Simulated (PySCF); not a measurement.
# C5H2F2: core binding energies at several levels of theory, part 4 of 4

PySCF 2.14.0. Atoms count from 0. The steps go on from the part before.

### Step 8. X-ray photoelectron lines: SCAN, X2C

What the job is given:

```
{"job": {"kind": "xps", "basis": "def2-TZVP"}, "charge": 0, "multiplicity": 1}
C      2.179120     0.796702    -0.128272
C      1.113425     0.234691    -0.239691
C     -0.174367    -0.424699    -0.347662
F     -0.150053    -1.363813    -1.346791
C     -1.476287     0.288730    -0.086845
C     -1.093526    -0.616864     0.760823
F     -1.322398    -1.275248     1.855674
H      3.126764     1.294665    -0.034218
H     -2.150875     1.050176    -0.467613
```

With the program's defaults for keys left out, this is: delta-SCF UKS SCAN, def2-TZVP on the ionised atom, pcseg-1 elsewhere, spin-free X2C.

Standard output:

```text
ground state, core basis on atom 0 (C), 125 functions
  cycle   1  E = -391.19255687  |g| = 6.34e-01
  cycle   2  E = -391.08706391  |g| = 9.92e-01
  cycle   3  E = -391.26162416  |g| = 2.06e-01
  cycle   4  E = -391.27004335  |g| = 9.38e-02
  cycle   5  E = -391.27203626  |g| = 3.53e-02
  cycle   6  E = -391.27232531  |g| = 8.81e-03
  cycle   7  E = -391.27234100  |g| = 4.14e-03
  cycle   8  E = -391.27234359  |g| = 1.41e-03
  cycle   9  E = -391.27234428  |g| = 2.99e-04
  E(ground) = -391.27568068 Eh
hole in C 1s of atom 0
  cycle   1  E = -380.01335999  |g| = 1.46e+00
  cycle   2  E = -377.45373492  |g| = 2.30e+00
  cycle   3  E = -380.29622257  |g| = 6.78e-01
  cycle   4  E = -380.47805431  |g| = 4.43e-01
  cycle   5  E = -380.52108539  |g| = 3.17e-01
  cycle   6  E = -380.56924613  |g| = 4.35e-02
  cycle   7  E = -380.57018878  |g| = 2.66e-02
  cycle   8  E = -380.57057034  |g| = 1.04e-02
  cycle   9  E = -380.57081313  |g| = 7.58e-03
  cycle  10  E = -380.57090566  |g| = 7.05e-03
  cycle  11  E = -380.57098541  |g| = 2.44e-03
  cycle  12  E = -380.57099417  |g| = 2.03e-03
  cycle  13  E = -380.57099690  |g| = 8.85e-04
  cycle  14  E = -380.57099636  |g| = 2.50e-04
  E(ion) = -380.57380412 Eh   <S^2> = 0.8343   hole on atom = 1.000   binding energy = 291.213 eV
ground state, core basis on atom 1 (C), 125 functions
  cycle   1  E = -391.27371506  |g| = 3.65e-02
  cycle   2  E = -391.27145001  |g| = 9.88e-02
  cycle   3  E = -391.27404008  |g| = 9.37e-03
  cycle   4  E = -391.27405958  |g| = 2.78e-03
  cycle   5  E = -391.27405999  |g| = 1.03e-03
  cycle   6  E = -391.27406073  |g| = 3.78e-04
  E(ground) = -391.27780835 Eh
hole in C 1s of atom 1
  cycle   1  E = -380.00998995  |g| = 1.47e+00
  cycle   2  E = -378.91777425  |g| = 1.91e+00
  cycle   3  E = -380.21715332  |g| = 8.68e-01
  cycle   4  E = -380.50048902  |g| = 3.08e-01
  cycle   5  E = -380.53937785  |g| = 1.67e-01
  cycle   6  E = -380.55728463  |g| = 3.54e-02
  cycle   7  E = -380.55808526  |g| = 1.63e-02
  cycle   8  E = -380.55845969  |g| = 1.04e-02
  cycle   9  E = -380.55874333  |g| = 8.69e-03
  cycle  10  E = -380.55890775  |g| = 5.86e-03
  cycle  11  E = -380.55898158  |g| = 3.19e-03
  cycle  12  E = -380.55898963  |g| = 2.44e-03
  cycle  13  E = -380.55899459  |g| = 5.82e-04
  cycle  14  E = -380.55899365  |g| = 1.85e-04
  E(ion) = -380.56167655 Eh   <S^2> = 0.8601   hole on atom = 1.000   binding energy = 291.601 eV
ground state, core basis on atom 2 (C), 125 functions
  cycle   1  E = -391.27750887  |g| = 3.31e-02
  cycle   2  E = -391.27598083  |g| = 8.38e-02
  cycle   3  E = -391.27774353  |g| = 1.01e-02
  cycle   4  E = -391.27776425  |g| = 4.81e-03
  cycle   5  E = -391.27776886  |g| = 9.64e-04
  cycle   6  E = -391.27776761  |g| = 4.06e-04
  E(ground) = -391.27986722 Eh
hole in C 1s of atom 2
  cycle   1  E = -379.89264143  |g| = 1.48e+00
  cycle   2  E = -378.15026430  |g| = 2.34e+00
  cycle   3  E = -380.16351472  |g| = 7.53e-01
  cycle   4  E = -380.28276008  |g| = 5.43e-01
  cycle   5  E = -380.42531318  |g| = 1.49e-01
  cycle   6  E = -380.43450379  |g| = 7.80e-02
  cycle   7  E = -380.43670118  |g| = 1.62e-02
  cycle   8  E = -380.43683312  |g| = 6.09e-03
  cycle   9  E = -380.43686686  |g| = 5.50e-03
  cycle  10  E = -380.43689278  |g| = 2.50e-03
  cycle  11  E = -380.43690970  |g| = 1.77e-03
  cycle  12  E = -380.43691749  |g| = 1.49e-03
  cycle  13  E = -380.43692354  |g| = 1.01e-03
  cycle  14  E = -380.43692580  |g| = 7.05e-04
  cycle  15  E = -380.43692884  |g| = 7.24e-04
  cycle  16  E = -380.43692957  |g| = 2.65e-04
  E(ion) = -380.43960319 Eh   <S^2> = 0.7808   hole on atom = 1.000   binding energy = 294.979 eV
ground state, core basis on atom 3 (F), 125 functions
  cycle   1  E = -391.30847363  |g| = 5.37e-02
  cycle   2  E = -391.30773186  |g| = 8.31e-02
  cycle   3  E = -391.30877254  |g| = 1.21e-02
  cycle   4  E = -391.30877653  |g| = 8.80e-03
  cycle   5  E = -391.30879649  |g| = 1.81e-03
  cycle   6  E = -391.30879851  |g| = 3.81e-04
  E(ground) = -391.31340975 Eh
hole in F 1s of atom 3
  cycle   1  E = -364.95597801  |g| = 2.46e+00
  cycle   2  E = -364.53288155  |g| = 2.07e+00
  cycle   3  E = -365.45641440  |g| = 8.66e-01
  cycle   4  E = -365.61667767  |g| = 6.39e-01
  cycle   5  E = -365.80819445  |g| = 2.04e-01
  cycle   6  E = -365.82973282  |g| = 5.80e-02
  cycle   7  E = -365.83137378  |g| = 1.51e-02
  cycle   8  E = -365.83148782  |g| = 5.50e-03
  cycle   9  E = -365.83149764  |g| = 2.73e-03
  cycle  10  E = -365.83150205  |g| = 9.59e-04
  cycle  11  E = -365.83150201  |g| = 5.61e-04
  cycle  12  E = -365.83150195  |g| = 3.54e-04
  E(ion) = -365.84276245 Eh   <S^2> = 0.7570   hole on atom = 1.000   binding energy = 693.092 eV
ground state, core basis on atom 4 (C), 125 functions
  cycle   1  E = -391.27235615  |g| = 7.19e-02
  cycle   2  E = -391.27036087  |g| = 1.29e-01
  cycle   3  E = -391.27315611  |g| = 9.29e-03
  cycle   4  E = -391.27316644  |g| = 6.07e-03
  cycle   5  E = -391.27317702  |g| = 1.64e-03
  cycle   6  E = -391.27317731  |g| = 8.66e-04
  cycle   7  E = -391.27317771  |g| = 2.27e-04
  E(ground) = -391.27657809 Eh
hole in C 1s of atom 4
  cycle   1  E = -379.97783649  |g| = 1.48e+00
  cycle   2  E = -377.58329958  |g| = 2.33e+00
  cycle   3  E = -380.15134640  |g| = 8.09e-01
  cycle   4  E = -380.40754862  |g| = 5.13e-01
  cycle   5  E = -380.47240786  |g| = 3.50e-01
  cycle   6  E = -380.52981262  |g| = 1.30e-01
  cycle   7  E = -380.53813074  |g| = 2.15e-02
  cycle   8  E = -380.53837225  |g| = 8.69e-03
  cycle   9  E = -380.53842298  |g| = 6.52e-03
  cycle  10  E = -380.53845554  |g| = 2.80e-03
  cycle  11  E = -380.53846995  |g| = 1.64e-03
  cycle  12  E = -380.53847485  |g| = 1.06e-03
  cycle  13  E = -380.53847597  |g| = 4.40e-04
  E(ion) = -380.54147024 Eh   <S^2> = 0.7895   hole on atom = 1.000   binding energy = 292.117 eV
ground state, core basis on atom 5 (C), 125 functions
  cycle   1  E = -391.27737204  |g| = 2.82e-02
  cycle   2  E = -391.27664721  |g| = 6.13e-02
  cycle   3  E = -391.27754097  |g| = 4.89e-03
  cycle   4  E = -391.27754189  |g| = 4.52e-03
  cycle   5  E = -391.27754664  |g| = 1.00e-03
  cycle   6  E = -391.27754749  |g| = 4.81e-04
  E(ground) = -391.28054915 Eh
hole in C 1s of atom 5
  cycle   1  E = -379.90374980  |g| = 1.48e+00
  cycle   2  E = -373.88410408  |g| = 3.05e+00
  cycle   3  E = -377.16596323  |g| = 2.66e+00
  cycle   4  E = -380.33877451  |g| = 4.53e-01
  cycle   5  E = -380.24318356  |g| = 7.09e-01
  cycle   6  E = -380.45349717  |g| = 9.23e-02
  cycle   7  E = -380.45284213  |g| = 1.03e-01
  cycle   8  E = -380.45795934  |g| = 3.78e-02
  cycle   9  E = -380.45871008  |g| = 1.33e-02
  cycle  10  E = -380.45890125  |g| = 7.52e-03
  cycle  11  E = -380.45902888  |g| = 6.29e-03
  cycle  12  E = -380.45908592  |g| = 3.83e-03
  cycle  13  E = -380.45910985  |g| = 1.35e-03
  cycle  14  E = -380.45911149  |g| = 6.14e-04
  cycle  15  E = -380.45911241  |g| = 5.40e-04
  cycle  16  E = -380.45911271  |g| = 2.73e-04
  E(ion) = -380.46216921 Eh   <S^2> = 0.8279   hole on atom = 1.000   binding energy = 294.383 eV
ground state, core basis on atom 6 (F), 125 functions
  cycle   1  E = -391.30872040  |g| = 6.27e-02
  cycle   2  E = -391.30666968  |g| = 1.18e-01
  cycle   3  E = -391.30920374  |g| = 1.57e-02
  cycle   4  E = -391.30925129  |g| = 8.36e-03
  cycle   5  E = -391.30926703  |g| = 1.30e-03
  cycle   6  E = -391.30926759  |g| = 1.08e-03
  cycle   7  E = -391.30926759  |g| = 2.10e-04
  E(ground) = -391.31360250 Eh
hole in F 1s of atom 6
  cycle   1  E = -364.88566428  |g| = 2.46e+00
  cycle   2  E = -363.36963307  |g| = 2.43e+00
  cycle   3  E = -364.74445457  |g| = 1.27e+00
  cycle   4  E = -365.64039285  |g| = 5.09e-01
  cycle   5  E = -365.70260462  |g| = 3.35e-01
  cycle   6  E = -365.74844314  |g| = 1.64e-01
  cycle   7  E = -365.76129993  |g| = 5.33e-02
  cycle   8  E = -365.76288383  |g| = 7.14e-03
  cycle   9  E = -365.76291921  |g| = 2.52e-03
  cycle  10  E = -365.76292920  |g| = 1.85e-03
  cycle  11  E = -365.76293507  |g| = 1.54e-03
  cycle  12  E = -365.76294067  |g| = 1.30e-03
  cycle  13  E = -365.76295532  |g| = 1.05e-03
  cycle  14  E = -365.76296758  |g| = 7.96e-04
  cycle  15  E = -365.76297064  |g| = 4.89e-04
  E(ion) = -365.77329079 Eh   <S^2> = 0.7649   hole on atom = 1.000   binding energy = 694.987 eV
```

Run time: 33 s. Hardware: 1 thread of Arm Neoverse V1, shared host; peak memory 0.52 GiB.

Binding energies by hole, beside the orbital energy of the ground state; the difference holds orbital relaxation and, for a density functional, its self-interaction error:

```tsv
hole	stands for	environment	ΔSCF (eV)	−ε (eV)	⟨S²⟩
C1s on C0	C0	terminal alkyne carbon	291.21	274.0	0.834
C1s on C1	C1	alkyne carbon	291.60 (doubtful)	274.1	0.860
C1s on C2	C2	three-membered-ring carbon bearing a halogen	294.98	277.4	0.781
F1s on F3	F3	fluorine on an sp3 carbon	693.09	666.8	0.757
C1s on C4	C4	alkene CH	292.12	275.0	0.789
C1s on C5	C5	fully substituted alkene carbon bonded to F	294.38	277.1	0.828
F1s on F6	F6	vinylic fluorine	694.99	668.7	0.765
```

Doubtful: the ion did not converge, its hole moved, or its ⟨S²⟩ is well above 0.75. Rows just under that mark are hardly safer.

### Step 9. Core holes by ΔSCF: SCAN, non-relativistic

The job, as its differences from that of step 8:

```diff
@@ -1,2 +1,2 @@
-{"job": {"kind": "xps", "basis": "def2-TZVP"}, "charge": 0, "multiplicity": 1}
+{"job": {"kind": "xps", "x2c": false}, "charge": 0, "multiplicity": 1}
 C      2.179120     0.796702    -0.128272
```

Level: delta-SCF UKS SCAN, pcX-2 on the ionised atom, pcseg-1 elsewhere, non-relativistic.

Standard output:

```text
ground state, core basis on atom 0 (C), 139 functions
  cycle   1  E = -390.95631449  |g| = 6.32e-01
  cycle   2  E = -390.85355514  |g| = 9.78e-01
  cycle   3  E = -391.02335682  |g| = 2.11e-01
  cycle   4  E = -391.03211467  |g| = 9.73e-02
  cycle   5  E = -391.03423674  |g| = 3.73e-02
  cycle   6  E = -391.03455409  |g| = 9.31e-03
  cycle   7  E = -391.03457199  |g| = 4.46e-03
  cycle   8  E = -391.03457577  |g| = 1.46e-03
  cycle   9  E = -391.03457511  |g| = 3.12e-04
  E(ground) = -391.03747639 Eh
hole in C 1s of atom 0
  cycle   1  E = -379.77772412  |g| = 1.50e+00
  cycle   2  E = -377.14872153  |g| = 2.47e+00
  cycle   3  E = -380.10636187  |g| = 6.51e-01
  cycle   4  E = -380.23857858  |g| = 4.96e-01
  cycle   5  E = -380.31142928  |g| = 2.93e-01
  cycle   6  E = -380.35172445  |g| = 4.02e-02
  cycle   7  E = -380.35248785  |g| = 2.75e-02
  cycle   8  E = -380.35289045  |g| = 1.14e-02
  cycle   9  E = -380.35312630  |g| = 7.71e-03
  cycle  10  E = -380.35321687  |g| = 7.39e-03
  cycle  11  E = -380.35328645  |g| = 2.41e-03
  cycle  12  E = -380.35329422  |g| = 2.13e-03
  cycle  13  E = -380.35329515  |g| = 6.94e-04
  cycle  14  E = -380.35329615  |g| = 2.52e-04
  E(ion) = -380.35587111 Eh   <S^2> = 0.8418   hole on atom = 1.000   binding energy = 290.661 eV
ground state, core basis on atom 1 (C), 139 functions
  cycle   1  E = -391.03526088  |g| = 5.02e-02
  cycle   2  E = -391.03341557  |g| = 8.99e-02
  cycle   3  E = -391.03534045  |g| = 2.81e-02
  cycle   4  E = -391.03552841  |g| = 9.19e-03
  cycle   5  E = -391.03554775  |g| = 1.39e-03
  cycle   6  E = -391.03554621  |g| = 4.39e-04
  E(ground) = -391.03887885 Eh
hole in C 1s of atom 1
  cycle   1  E = -379.77340592  |g| = 1.51e+00
  cycle   2  E = -378.62160916  |g| = 2.08e+00
  cycle   3  E = -380.07531587  |g| = 7.75e-01
  cycle   4  E = -380.26306040  |g| = 3.69e-01
  cycle   5  E = -380.32231564  |g| = 1.56e-01
  cycle   6  E = -380.33807617  |g| = 3.73e-02
  cycle   7  E = -380.33900378  |g| = 1.88e-02
  cycle   8  E = -380.33944348  |g| = 1.13e-02
  cycle   9  E = -380.33973015  |g| = 9.43e-03
  cycle  10  E = -380.33988859  |g| = 6.28e-03
  cycle  11  E = -380.33995154  |g| = 3.25e-03
  cycle  12  E = -380.33995764  |g| = 2.80e-03
  cycle  13  E = -380.33996140  |g| = 5.28e-04
  cycle  14  E = -380.33996165  |g| = 1.28e-04
  E(ion) = -380.34243151 Eh   <S^2> = 0.8687   hole on atom = 1.000   binding energy = 291.065 eV
ground state, core basis on atom 2 (C), 139 functions
  cycle   1  E = -391.03869744  |g| = 4.59e-02
  cycle   2  E = -391.03777952  |g| = 6.51e-02
  cycle   3  E = -391.03856062  |g| = 3.37e-02
  cycle   4  E = -391.03884944  |g| = 8.69e-03
  cycle   5  E = -391.03886497  |g| = 1.42e-03
  cycle   6  E = -391.03886361  |g| = 4.32e-04
  E(ground) = -391.04068982 Eh
hole in C 1s of atom 2
  cycle   1  E = -379.65448738  |g| = 1.51e+00
  cycle   2  E = -377.82126464  |g| = 2.50e+00
  cycle   3  E = -379.97961680  |g| = 7.03e-01
  cycle   4  E = -380.04798569  |g| = 5.63e-01
  cycle   5  E = -380.20225259  |g| = 1.52e-01
  cycle   6  E = -380.21144485  |g| = 8.02e-02
  cycle   7  E = -380.21378550  |g| = 1.69e-02
  cycle   8  E = -380.21392110  |g| = 6.68e-03
  cycle   9  E = -380.21395415  |g| = 5.29e-03
  cycle  10  E = -380.21398005  |g| = 2.71e-03
  cycle  11  E = -380.21399812  |g| = 1.78e-03
  cycle  12  E = -380.21400619  |g| = 1.44e-03
  cycle  13  E = -380.21401308  |g| = 1.16e-03
  cycle  14  E = -380.21401799  |g| = 7.89e-04
  cycle  15  E = -380.21402056  |g| = 8.80e-04
  cycle  16  E = -380.21402150  |g| = 3.54e-04
  E(ion) = -380.21672672 Eh   <S^2> = 0.7826   hole on atom = 1.000   binding energy = 294.535 eV
ground state, core basis on atom 3 (F), 139 functions
  cycle   1  E = -391.07095787  |g| = 6.19e-02
  cycle   2  E = -391.07060196  |g| = 5.82e-02
  cycle   3  E = -391.07097992  |g| = 3.17e-02
  cycle   4  E = -391.07111559  |g| = 6.94e-03
  cycle   5  E = -391.07112554  |g| = 2.19e-03
  cycle   6  E = -391.07112633  |g| = 4.46e-04
  E(ground) = -391.07601206 Eh
hole in F 1s of atom 3
  cycle   1  E = -364.74341372  |g| = 2.58e+00
  cycle   2  E = -364.28574719  |g| = 2.34e+00
  cycle   3  E = -365.31862806  |g| = 8.11e-01
  cycle   4  E = -365.39122099  |g| = 6.89e-01
  cycle   5  E = -365.62183418  |g| = 1.98e-01
  cycle   6  E = -365.64195291  |g| = 5.82e-02
  cycle   7  E = -365.64363423  |g| = 1.57e-02
  cycle   8  E = -365.64375351  |g| = 6.04e-03
  cycle   9  E = -365.64376721  |g| = 2.75e-03
  cycle  10  E = -365.64377063  |g| = 9.60e-04
  cycle  11  E = -365.64377046  |g| = 5.72e-04
  cycle  12  E = -365.64377193  |g| = 3.60e-04
  E(ion) = -365.65496190 Eh   <S^2> = 0.7577   hole on atom = 1.000   binding energy = 691.742 eV
ground state, core basis on atom 4 (C), 139 functions
  cycle   1  E = -391.03324246  |g| = 8.14e-02
  cycle   2  E = -391.03130616  |g| = 1.29e-01
  cycle   3  E = -391.03401417  |g| = 1.47e-02
  cycle   4  E = -391.03400014  |g| = 1.57e-02
  cycle   5  E = -391.03406293  |g| = 2.53e-03
  cycle   6  E = -391.03406323  |g| = 1.09e-03
  cycle   7  E = -391.03406439  |g| = 2.62e-04
  E(ground) = -391.03703697 Eh
hole in C 1s of atom 4
  cycle   1  E = -379.74135503  |g| = 1.51e+00
  cycle   2  E = -377.30915158  |g| = 2.49e+00
  cycle   3  E = -379.98593755  |g| = 7.53e-01
  cycle   4  E = -380.16860492  |g| = 5.43e-01
  cycle   5  E = -380.26195559  |g| = 3.26e-01
  cycle   6  E = -380.31157274  |g| = 1.21e-01
  cycle   7  E = -380.31855326  |g| = 2.38e-02
  cycle   8  E = -380.31883647  |g| = 9.59e-03
  cycle   9  E = -380.31888446  |g| = 6.71e-03
  cycle  10  E = -380.31891549  |g| = 2.72e-03
  cycle  11  E = -380.31892628  |g| = 1.51e-03
  cycle  12  E = -380.31893139  |g| = 1.08e-03
  cycle  13  E = -380.31893351  |g| = 5.51e-04
  cycle  14  E = -380.31893364  |g| = 3.45e-04
  E(ion) = -380.32181112 Eh   <S^2> = 0.7918   hole on atom = 1.000   binding energy = 291.576 eV
ground state, core basis on atom 5 (C), 139 functions
  cycle   1  E = -391.03854032  |g| = 4.24e-02
  cycle   2  E = -391.03824901  |g| = 3.95e-02
  cycle   3  E = -391.03837525  |g| = 3.21e-02
  cycle   4  E = -391.03861790  |g| = 5.76e-03
  cycle   5  E = -391.03862773  |g| = 1.60e-03
  cycle   6  E = -391.03862648  |g| = 3.53e-04
  E(ground) = -391.04127266 Eh
hole in C 1s of atom 5
  cycle   1  E = -379.66618536  |g| = 1.51e+00
  cycle   2  E = -373.53731273  |g| = 3.24e+00
  cycle   3  E = -378.21340582  |g| = 2.10e+00
  cycle   4  E = -380.16256284  |g| = 3.88e-01
  cycle   5  E = -380.05438282  |g| = 6.63e-01
  cycle   6  E = -380.23046845  |g| = 1.15e-01
  cycle   7  E = -380.23398724  |g| = 7.97e-02
  cycle   8  E = -380.23648363  |g| = 4.34e-02
  cycle   9  E = -380.23750307  |g| = 9.11e-03
  cycle  10  E = -380.23765400  |g| = 6.42e-03
  cycle  11  E = -380.23776318  |g| = 4.63e-03
  cycle  12  E = -380.23780406  |g| = 2.22e-03
  cycle  13  E = -380.23780987  |g| = 1.14e-03
  cycle  14  E = -380.23781176  |g| = 8.06e-04
  cycle  15  E = -380.23781209  |g| = 4.09e-04
  E(ion) = -380.24094698 Eh   <S^2> = 0.8281   hole on atom = 1.000   binding energy = 293.892 eV
ground state, core basis on atom 6 (F), 139 functions
  cycle   1  E = -391.07150781  |g| = 6.89e-02
  cycle   2  E = -391.07020441  |g| = 9.45e-02
  cycle   3  E = -391.07167119  |g| = 2.98e-02
  cycle   4  E = -391.07182697  |g| = 1.15e-02
  cycle   5  E = -391.07185711  |g| = 9.83e-04
  cycle   6  E = -391.07185478  |g| = 8.29e-04
  cycle   7  E = -391.07185827  |g| = 2.14e-04
  E(ground) = -391.07648044 Eh
hole in F 1s of atom 6
  cycle   1  E = -364.67399231  |g| = 2.57e+00
  cycle   2  E = -363.11849822  |g| = 2.68e+00
  cycle   3  E = -364.64141572  |g| = 1.22e+00
  cycle   4  E = -365.40573506  |g| = 5.85e-01
  cycle   5  E = -365.52663234  |g| = 3.00e-01
  cycle   6  E = -365.55993312  |g| = 1.69e-01
  cycle   7  E = -365.57307123  |g| = 6.10e-02
  cycle   8  E = -365.57516962  |g| = 7.23e-03
  cycle   9  E = -365.57520425  |g| = 2.67e-03
  cycle  10  E = -365.57521348  |g| = 1.80e-03
  cycle  11  E = -365.57522038  |g| = 1.43e-03
  cycle  12  E = -365.57522886  |g| = 1.28e-03
  cycle  13  E = -365.57524588  |g| = 1.00e-03
  cycle  14  E = -365.57525467  |g| = 7.93e-04
  cycle  15  E = -365.57525724  |g| = 5.10e-04
  cycle  16  E = -365.57525790  |g| = 3.88e-04
  E(ion) = -365.58554463 Eh   <S^2> = 0.7662   hole on atom = 1.000   binding energy = 693.644 eV
```

Run time: 35 s. Hardware: 1 thread of Arm Neoverse V1, shared host; peak memory 0.52 GiB.

Binding energies by hole, beside the orbital energy of the ground state; the difference holds orbital relaxation and, for a density functional, its self-interaction error:

```tsv
hole	stands for	environment	ΔSCF (eV)	−ε (eV)	⟨S²⟩
C1s on C0	C0	terminal alkyne carbon	290.66	274.0	0.842
C1s on C1	C1	alkyne carbon	291.07 (doubtful)	274.1	0.869
C1s on C2	C2	three-membered-ring carbon bearing a halogen	294.54	277.5	0.783
F1s on F3	F3	fluorine on an sp3 carbon	691.74	666.1	0.758
C1s on C4	C4	alkene CH	291.58	275.0	0.792
C1s on C5	C5	fully substituted alkene carbon bonded to F	293.89	277.1	0.828
F1s on F6	F6	vinylic fluorine	693.64	668.0	0.766
```

Doubtful: the ion did not converge, its hole moved, or its ⟨S²⟩ is well above 0.75. Rows just under that mark are hardly safer.

### Step 10. Results

This closing draws on all 4 parts.

```
                                                                      quantity                                                     value
                  C1s binding energies, SCAN/pcX-2 (standing for 4 of 5 atoms)             C2 294.64, C5 293.99, C4 291.68, C0 290.76 eV
                                              F1s binding energies, SCAN/pcX-2                                   F6 694.28, F3 692.38 eV
                                             C1s binding energies, B3LYP/pcX-2  C2 294.69, C5 294.10, C4 291.83, C1 291.34, C0 290.96 eV
                                             F1s binding energies, B3LYP/pcX-2                                   F6 693.98, F3 692.08 eV
                                              C1s binding energies, PBE0/pcX-2  C2 294.21, C5 293.59, C4 291.33, C1 290.82, C0 290.41 eV
                                              F1s binding energies, PBE0/pcX-2                                   F6 693.45, F3 691.51 eV
                                               C1s binding energies, PBE/pcX-2  C2 293.59, C5 293.00, C4 290.81, C1 290.31, C0 289.90 eV
                                               F1s binding energies, PBE/pcX-2                                   F6 693.11, F3 691.22 eV
                                                F1s binding energies, HF/pcX-2                                   F6 693.60, F3 691.58 eV
                  C1s binding energies, SCAN/pcX-1 (standing for 4 of 5 atoms)             C2 294.65, C5 294.04, C4 291.73, C0 290.84 eV
                                              F1s binding energies, SCAN/pcX-1                                   F6 694.46, F3 692.51 eV
              C1s binding energies, SCAN/def2-TZVP (standing for 4 of 5 atoms)             C2 294.98, C5 294.38, C4 292.12, C0 291.21 eV
                                          F1s binding energies, SCAN/def2-TZVP                                   F6 694.99, F3 693.09 eV
C1s binding energies, SCAN/pcX-2, non-relativistic (standing for 4 of 5 atoms)             C2 294.54, C5 293.89, C4 291.58, C0 290.66 eV
                            F1s binding energies, SCAN/pcX-2, non-relativistic                                   F6 693.64, F3 691.74 eV
```

In words: Single values in the summary come from the first sound run of each kind (SCAN/pcX-2), which need not be the best level. At SCAN/pcX-2: The C1s levels kept as sound span 3.87 eV, from C0 (terminal alkyne carbon) up to C2 (three-membered-ring carbon bearing a halogen). Only 4 of the 5 C atoms are covered by sound results. At B3LYP/pcX-2: The F1s levels kept as sound span 1.91 eV, from F3 (fluorine on an sp3 carbon) up to F6 (vinylic fluorine). At PBE0/pcX-2: C2 (three-membered-ring carbon bearing a halogen) binds its C1s electron 3.80 eV more tightly than C0 (terminal alkyne carbon). At PBE/pcX-2: F6 (vinylic fluorine) binds its F1s electron 1.89 eV more tightly than F3 (fluorine on an sp3 carbon). At SCAN/pcX-1: C2 (three-membered-ring carbon bearing a halogen) binds its C1s electron 3.81 eV more tightly than C0 (terminal alkyne carbon). At SCAN/pcX-1: F6 (vinylic fluorine) binds its F1s electron 1.95 eV more tightly than F3 (fluorine on an sp3 carbon). At SCAN/pcX-2, non-relativistic: C2 (three-membered-ring carbon bearing a halogen) binds its C1s electron 3.87 eV more tightly than C0 (terminal alkyne carbon). The F1s levels kept as sound span 1.90 eV, from F3 (fluorine on an sp3 carbon) up to F6 (vinylic fluorine).
